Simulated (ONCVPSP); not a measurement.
# Pseudopotential generation for gallium: ONCV, PBE

Task: generate the file, and judge it by its errors in other configurations, its logarithmic derivatives, its ghosts and its cutoff.

Method: ONCVPSP 4.0.1.1 (patched build), PBE, scalar-relativistic.

## 1. The atom and the settings

The settings as typed:

```
element                 : gallium (Ga, Z = 31)
type                    : optimised norm-conserving Vanderbilt (ONCV)
frozen core             : [Ar]
valence charge          : 13
reference configuration : 3d10 4s2 4p1
partial waves           : 4s: rc 1.65 bohr, ncon 4, nbas 7, qcut 3.1 1/bohr, 1 projector; 4p: rc 2.75 bohr, ncon 3, nbas 6, qcut 3.4 1/bohr, 2 projectors, debl 1.4 Ha; 3d: rc 1.05 bohr, ncon 4, nbas 8, qcut 14.1 1/bohr, local; f scattering state at 0.21 Ha: rc 2.55 bohr, ncon 3, nbas 6, qcut 4.5 1/bohr, 2 projectors, debl 2.7 Ha
local potential         : the d channel
core correction         : Teter function fitted to the true core (icmod 2), fcfact 0.15
```

The nodes and maxima of the atom's own shells, from an earlier all-electron run, set the scale for the radii.

All-electron outer shells of the reference configuration (PBE, scalar-relativistic, ld1.x):

```tsv
shell	level (eV)	outermost node (bohr)	outermost maximum (bohr)
3s	-148.13	0.27	0.56
3p	-98.86	0.24	0.56
3d	-19.15	–	0.53
4s	-8.95	0.81	1.90
4p	-2.58	0.87	2.53
```

## 2. The generation run

Ga.dat

```
# ATOM AND REFERENCE CONFIGURATION
# atsym  z   nc   nv     iexc    psfile
  Ga 31.00    5    3        4      upf
#
#   n    l    f
    1    0    2.00
    2    0    2.00
    2    1    6.00
    3    0    2.00
    3    1    6.00
    3    2   10.00
    4    0    2.00
    4    1    1.00
#
# PSEUDOPOTENTIAL AND OPTIMIZATION
# lmax
    3
#
#   l,   rc,      ep,       ncon, nbas, qcut
    0    1.65    0.00    4    7    3.10
    1    2.75    0.00    3    6    3.40
    2    1.05    0.00    4    8   14.10
    3    2.55    0.21    3    6    4.50
#
# LOCAL POTENTIAL
# lloc, lpopt,  rc(5),   dvloc0
    2    5    1.05    0.00
#
# VANDERBILT-KLEINMAN-BYLANDER PROJECTORs
# l, nproj, debl
    0    1    1.40
    1    2    1.40
    2    0    1.40
    3    2    2.70
#
# MODEL CORE CHARGE
# icmod, fcfact, rcfact
    2    0.15    1.20
#
# LOG DERIVATIVE ANALYSIS
# epsh1, epsh2, depsh
   -2.00    5.00    0.02
#
# OUTPUT GRID
# rlmax, drl
    6.00    0.01
#
# TEST CONFIGURATIONS
# ncnf
    4
# nvcnf
#   n    l    f
    3
    3    2   10.00
    4    0    2.00
    4    1    0.00
#
    3
    3    2   10.00
    4    0    1.00
    4    1    0.00
#
    3
    3    2   10.00
    4    0    0.00
    4    1    0.00
#
    3
    3    2   10.00
    4    0    0.00
    4    1    3.00
#
```

Started as:

```sh
$ oncvpsp.x < Ga.dat > Ga.out
```

What the program wrote to Ga.out (without the consistency checks and plot data):

```text
ONCVPSP  (Optimized Norm-Conservinng Vanderbilt PSeudopotential)
scalar-relativistic version 4.0.1.1, modified

#   n    l    f        energy (Ha)
    1    0    2.00    -3.7594425E+02
    2    0    2.00    -4.6389588E+01
    2    1    6.00    -4.0381495E+01
    3    0    2.00    -5.4435284E+00
    3    1    6.00    -3.6330117E+00
    3    2   10.00    -7.0391502E-01
    4    0    2.00    -3.2885947E-01
    4    1    1.00    -9.4783800E-02

Reference configufation results
  iterations    31
  all-electron total energy (Ha)   -1.94393780D+03

Begin loop to  construct optimized pseudo wave functions
and semi-local pseudopoentials for all angular momenta

Calculating optimized projector #   1

 for l=   0

    Fraction of norm inside rc  0.230200
    Optimizing pswf for qcut=   3.11 a_B^-1,  ecut=   4.84 Ha
    Residual kinetic energy error=  8.48D-03 Ha

    Energy error per electron        Cutoff
         Ha          eV             Ha
         0.01000     0.27211        4.58
         0.00100     0.02721       14.69
         0.00010     0.00272       35.77
         0.00001     0.00027       42.94

   Wellstate for l =  1  n =  6
     eigenvalue =   1.3052
     asymptotic potential =   1.8052
     half-point radius =  5.3373

Calculating optimized projector #   1

 for l=   1

    Fraction of norm inside rc  0.388932
    Optimizing pswf for qcut=   3.41 a_B^-1,  ecut=   5.80 Ha
    Residual kinetic energy error=  6.33D-06 Ha

    Energy error per electron        Cutoff
         Ha          eV             Ha
         0.01000     0.27211        1.33
         0.00100     0.02721        2.14
         0.00010     0.00272        2.82
         0.00001     0.00027        5.30

Calculating optimized projector #   2

 for l=   1

    Fraction of norm inside rc  0.171330
    Optimizing pswf for qcut=   3.41 a_B^-1,  ecut=   5.80 Ha
    Residual kinetic energy error=  1.82D-04 Ha

    Energy error per electron        Cutoff
         Ha          eV             Ha
         0.01000     0.27211        2.67
         0.00100     0.02721        4.24
         0.00010     0.00272        7.63
         0.00001     0.00027       19.67

Calculating optimized projector #   1

 for l=   2

    Fraction of norm inside rc  0.769736
    Optimizing pswf for qcut=  14.11 a_B^-1,  ecut=  99.50 Ha
    Residual kinetic energy error=  3.39D-05 Ha

    Energy error per electron        Cutoff
         Ha          eV             Ha
         0.01000     0.27211       73.79
         0.00100     0.02721       85.52
         0.00010     0.00272       94.48
         0.00001     0.00027      184.16

   Wellstate for l =  3  n =  4
     eigenvalue =   0.2100
     asymptotic potential =   0.7100
     half-point radius = 12.0318

   Wellstate for l =  3  n =  6
     eigenvalue =   2.9100
     asymptotic potential =   3.4100
     half-point radius =  4.4138

Calculating optimized projector #   1

 for l=   3

    Fraction of norm inside rc  0.003145
    Optimizing pswf for qcut=   4.49 a_B^-1,  ecut=  10.10 Ha
    Residual kinetic energy error=  6.59D-08 Ha

    Energy error per electron        Cutoff
         Ha          eV             Ha
         0.01000     0.27211        0.52
         0.00100     0.02721        1.08
         0.00010     0.00272        2.62
         0.00001     0.00027        5.18

Calculating optimized projector #   2

 for l=   3

    Fraction of norm inside rc  0.235745
    Optimizing pswf for qcut=   4.49 a_B^-1,  ecut=  10.10 Ha
    Residual kinetic energy error=  7.27D-03 Ha

    Energy error per electron        Cutoff
         Ha          eV             Ha
         0.01000     0.27211        9.52
         0.00100     0.02721       19.69
         0.00010     0.00272       33.17
         0.00001     0.00027       57.48

Construct Vanderbilt / Kleinmman-Bylander projectors

B matrix Hermiticity error, ll=   1
   1   2   -4.0524E-05

  Orthonormal projector coefficients  8.3258E+00  2.5989E-01

B matrix Hermiticity error, ll=   3
   1   2   -4.2669E-06

  Orthonormal projector coefficients -1.0669E+01 -1.0505E+00

Model core correction analysis
  based on d2Exc/dn_idn_j

d2excae - all-electron derivatives

   -3.047205D-02   -5.957693D-03   -2.348697D-03
   -5.956985D-03   -3.252014D-02   -2.437352D-02
   -2.348232D-03   -2.437046D-02   -2.832252D-02

d2excps - pseudofunction derivatives with no core correction

   -4.841362D-02   -6.424459D-03   -2.546119D-03
   -6.423471D-03   -3.369595D-02   -2.460883D-02
   -2.545646D-03   -2.460635D-02   -2.828612D-02

rms 2nd derivative error    5.999147E-03

amplitude prefactor, scale prefactor
    0.1975    2.7503

d2excps - pseudofunction derivatives with core correction

   -4.320314D-02   -5.991043D-03   -2.409150D-03
   -5.990311D-03   -3.287782D-02   -2.430305D-02
   -2.408698D-03   -2.429985D-02   -2.815996D-02

rms 2nd derivative error    4.245970E-03

Pseudoatom total energy  -75.840551

Diagnostic tests using Vanderbilt-Kleinman-Bylander pseudopotentials
  1 or more projectors used as specified by nproj input data

   l    rcore       rmatch      e in        delta e   norm test  slope test

   0   1.6562013   1.7064872  -0.3288595  -0.0000008   1.0000012   0.9999897

   1   2.7538576   2.8374707  -0.0947838   0.0000040   1.0000253   1.0002022
   1   2.7538576   2.8374707   1.3052162   0.0000301   1.0000699   1.0000699

   2   1.0511546   1.0830699  -0.7039150  -0.0000091   0.9999966   1.0000196

   3   2.5631010   2.6409222   0.2100000  -0.0000149   0.9999939   0.9999939
   3   2.5631010   2.6409222   2.9100000  -0.0000716   1.0000074   1.0000074

 Testing for bound ghosts
   n   l    E NL Schr. Eq   E Basis Diag.   E Cutoff

       0                      -14.719925     45.32  WARNING - GHOST(-)
   1   0       -0.328860       -0.312676     45.32

       1                       -2.795510     20.20  WARNING - GHOST(-)
   2   1       -0.094780       -0.090237     20.20

       3                       -0.563092     32.13  WARNING - GHOST(-)

 Testing for highly-localized positive-energy ghosts
       l    <radius>/rc     E Basis Diag.   E Cutoff

Test configuration 0

   n   l     f        eae           eps        diff
   1   0  2.0000 -375.94425129
   2   0  2.0000  -46.38958798
   2   1  6.0000  -40.38149478
   3   0  2.0000   -5.44352838
   3   1  6.0000   -3.63301169
   3   2 10.0000   -0.70391502   -0.70392414   -9.12D-06
   4   0  2.0000   -0.32885947   -0.32886032   -8.49D-07
   4   1  1.0000   -0.09478380   -0.09477982    3.98D-06

    Total energies and differences
      AE_ref= -1.94393780D+03  AE_tst= -1.94393780D+03  dif=  0.00D+00
      PS_ref= -7.58405508D+01  PS_tst= -7.58405508D+01  dif= -9.95D-14
      PSP excitation error=  9.95D-14

Test configuration 1

   n   l     f        eae           eps        diff
   1   0  2.0000 -376.25088414
   2   0  2.0000  -46.69347132
   2   1  6.0000  -40.68571976
   3   0  2.0000   -5.74784119
   3   1  6.0000   -3.93746457
   3   2 10.0000   -1.00775638   -1.00700988    7.46D-04
   4   0  2.0000   -0.60019325   -0.60050086   -3.08D-04

    Total energies and differences
      AE_ref= -1.94393780D+03  AE_tst= -1.94372876D+03  dif=  2.09D-01
      PS_ref= -7.58405508D+01  PS_tst= -7.56314249D+01  dif=  2.09D-01
      PSP excitation error= -8.86D-05

Test configuration 2

   n   l     f        eae           eps        diff
   1   0  2.0000 -376.70002363
   2   0  2.0000  -47.13262576
   2   1  6.0000  -41.12570041
   3   0  2.0000   -6.19075951
   3   1  6.0000   -4.38038008
   3   2 10.0000   -1.44638641   -1.44230535    4.08D-03
   4   0  1.0000   -0.95804225   -0.95883713   -7.95D-04

    Total energies and differences
      AE_ref= -1.94393780D+03  AE_tst= -1.94295231D+03  dif=  9.85D-01
      PS_ref= -7.58405508D+01  PS_tst= -7.48544008D+01  dif=  9.86D-01
      PSP excitation error= -6.59D-04

Test configuration 3

psatom: WARNING lschvkbb convergence error n,l,iter=   2   1   4
ea(ii),et,emin,emax -1.031140E-01 -1.134254E-01 -1.134254E-01 -1.134254E-01
run_config: WARNING for fully non-local PS atom, stg. 1
 WARNING no output for configuration 4

Test configuration 4

   n   l     f        eae           eps        diff
   1   0  2.0000 -376.08068860
   2   0  2.0000  -46.51936368
   2   1  6.0000  -40.51148954
   3   0  2.0000   -5.57917813
   3   1  6.0000   -3.76853753
   3   2 10.0000   -0.83539303   -0.83097996    4.41D-03
   4   1  3.0000   -0.14769095   -0.14769183   -8.84D-07

    Total energies and differences
      AE_ref= -1.94393780D+03  AE_tst= -1.94344641D+03  dif=  4.91D-01
      PS_ref= -7.58405508D+01  PS_tst= -7.53501206D+01  dif=  4.90D-01
      PSP excitation error=  9.59D-04
```

Wall time 3.9 s (1 thread of Neoverse-V1, shared host).

Partial waves on a coarse radial grid (AE all-electron, PS pseudo):

```csv
r (bohr),4p AE,4p PS,4s AE,4s PS
0.138,0.1143,0.0048,0.1892,0.0196
0.275,-0.0585,0.0188,-0.0390,0.0465
0.413,-0.1889,0.0419,-0.2830,0.0834
0.550,-0.1981,0.0729,-0.2951,0.1280
0.688,-0.1311,0.1110,-0.1592,0.1804
0.825,-0.0332,0.1542,0.0270,0.2435
0.963,0.0713,0.2014,0.2119,0.3223
1.100,0.1687,0.2502,0.3694,0.4133
1.238,0.2554,0.2996,0.4947,0.5071
1.375,0.3287,0.3472,0.5867,0.5888
1.513,0.3901,0.3923,0.6503,0.6504
1.650,0.4394,0.4330,0.6893,0.6893
1.788,0.4788,0.4690,0.7088,0.7088
1.925,0.5088,0.4991,0.7126,0.7126
2.062,0.5310,0.5232,0.7043,0.7043
2.200,0.5463,0.5412,0.6867,0.6867
2.338,0.5556,0.5530,0.6622,0.6622
2.475,0.5598,0.5588,0.6331,0.6331
2.613,0.5597,0.5595,0.6006,0.6006
2.750,0.5560,0.5560,0.5664,0.5664
2.888,0.5492,0.5492,0.5311,0.5311
3.025,0.5401,0.5401,0.4960,0.4960
3.162,0.5290,0.5290,0.4614,0.4614
3.300,0.5162,0.5162,0.4275,0.4275
3.438,0.5023,0.5023,0.3949,0.3949
3.575,0.4875,0.4875,0.3640,0.3640
```

Densities times 4π (e/bohr³); a dash where the program caps the true core:

```csv
r (bohr),pseudo valence,true core,model core
0.138,3.259,–,10.29
0.413,55.64,71.69,8.096
0.688,27.62,25.88,4.953
0.963,7.373,5.309,2.294
1.238,2.706,0.9433,0.7631
1.513,1.24,0.1644,0.1636
1.788,0.6788,0.02909,0.01699
2.062,0.4122,0.005298,0.0001564
2.338,0.2621,0.0009738,0.0002216
2.613,0.1703,0.0001834,6.162e-05
2.888,0.1117,3.509e-05,1.365e-06
3.162,0.07397,6.828e-06,9.459e-06
3.438,0.04921,1.382e-06,7.725e-07
```

## 3. The configuration tests of the same run

1 test gave no usable energy difference (3d10 4s0 4p0).

Energies count from the reference configuration 3d10 4s2 4p1; the error is all-electron less pseudo.

| valence configuration | charge | ΔE all-electron (eV) | error AE − PS (meV) |
| --- | --- | --- | --- |
| 3d10 4s2 4p0 | +1 | 5.688 | -2.4 |
| 3d10 4s1 4p0 | +2 | 26.817 | -18 |
| 3d10 4s0 4p3 | 0 | 13.371 | +26 |

## 4. Does it scatter like the atom?

Taken from the files of the generation run. The phase is arctan(r·R′/R) of the radial function R, unwrapped, with energies in Ha. A pole is an energy at which the radial function vanishes at the test radius. The pseudo phase is shifted by a multiple of π to meet the all-electron one at the reference energy. Levels narrower than the energy grid can be missing from the poles. The last column is the largest difference on the grid between −0.5 and +0.5 Ha.

| channel | radius (bohr) | reference (Ha) | poles AE | poles PS | window around the reference with phases within 0.05 rad (Ha) | largest difference near zero (rad) |
| --- | --- | --- | --- | --- | --- | --- |
| s | 1.68 | -0.33 | 2.98 | 1.71 | below 1.1 | 0.016 |
| p | 2.79 | -0.09 | 0.57, 3.74 | 0.57, 3.62 | below 4.4 | 0.000 |
| d | 1.06 | -0.70 | 0.70 | 0.84 | -1.7 to 1.7 | 0.014 |
| f | 2.59 | 0.21 | 2.41 | -0.78, 2.41 | -0.8 to 3.5 | 0.001 |

Phases (rad) along the scan:

```csv
E (Ha),s AE,s PS,f AE,f PS
-1.98,0.992,0.971,1.368,4.509
-1.62,0.857,0.836,1.350,4.490
-1.26,0.640,0.620,1.326,4.465
-0.90,0.282,0.268,1.294,4.426
-0.54,-0.222,-0.224,1.247,1.250
-0.18,-0.686,-0.687,1.173,1.173
0.18,-0.989,-0.999,1.036,1.036
0.54,-1.172,-1.195,0.714,0.716
0.90,-1.290,-1.328,-0.168,-0.157
1.26,-1.371,-1.434,-1.012,-1.003
1.62,-1.430,-1.541,-1.321,-1.316
1.98,-1.477,-1.715,-1.464,-1.461
2.34,-1.515,-2.659,-1.556,-1.554
2.70,-1.548,-4.273,-1.638,-1.638
3.06,-1.577,-4.486,-1.745,-1.744
3.42,-1.605,-4.567,-1.990,-1.973
3.78,-1.632,-4.615,-3.323,-3.036
4.14,-1.661,-4.650,-4.337,-4.226
4.50,-1.691,-4.678,-4.529,-4.468
4.86,-1.726,-4.702,-4.609,-4.560
```

## 5. Plane-wave cutoff and ghosts

Read off the output, the cutoffs (Ha) at which the residual kinetic energy of the hardest occupied pseudo-wave falls to 1 and 0.1 mHa per electron: 86 Ha and 94 Ha.

The program's own ghost test: GHOST(-) flagged for s at -400.5 eV, p at -76.1 eV, f at -15.3 eV; no localised positive-energy state flagged.

Cutoff (Ha) at which the first wave of each channel reaches a given error (Ha per electron):

```csv
error,s,p,d,f
1.0e-02,4.6,1.3,73.8,0.5
3.2e-03,6.6,1.7,79.7,0.8
1.0e-03,14.7,2.1,85.5,1.1
3.2e-04,29.7,2.5,90.1,1.7
1.0e-04,35.8,2.8,94.5,2.6
3.2e-05,39.8,3.6,102.4,3.8
1.0e-05,42.9,5.3,184.2,5.2
```

## 6. Summary of results

```
                                                quantity                                            value
  cutoffs for 1 and 0.1 mHa per electron, occupied waves                                  86 Ha and 94 Ha
                                            bound ghosts  s at -400.55 eV, p at -76.07 eV, f at -15.32 eV
                                          GHOST(+) flags                               none at low energy
                            largest test error (AE − PS)      +26 meV, for 3d10 4s0 4p3 (1 test unsolved)
largest phase difference near zero energy, channels read                                        0.016 rad
 rms error of d²Exc/dn², without and with the model core                                6.00 and 4.25 mHa
```

**Reading.** A bound ghost (s, p, f) makes it unfit for use: electrons can fall into a state that the atom doesn't have. By total energies transferability is fair where solved: the largest error is 26 meV on 13.4 eV, for 3d10 4s0 4p3. Of the tests 1 gave no usable energy difference, which is a warning in itself. By its cutoff, 86 Ha for the looser tolerance, it is very hard. At the looser tolerance the 3d wave is the slowest; 4s needs 15 Ha. Near zero energy the phases of the channels with partial waves agree within 0.016 rad. The pseudo curves have a pole with no partner nearby in the atom's: f at -0.78 Ha.
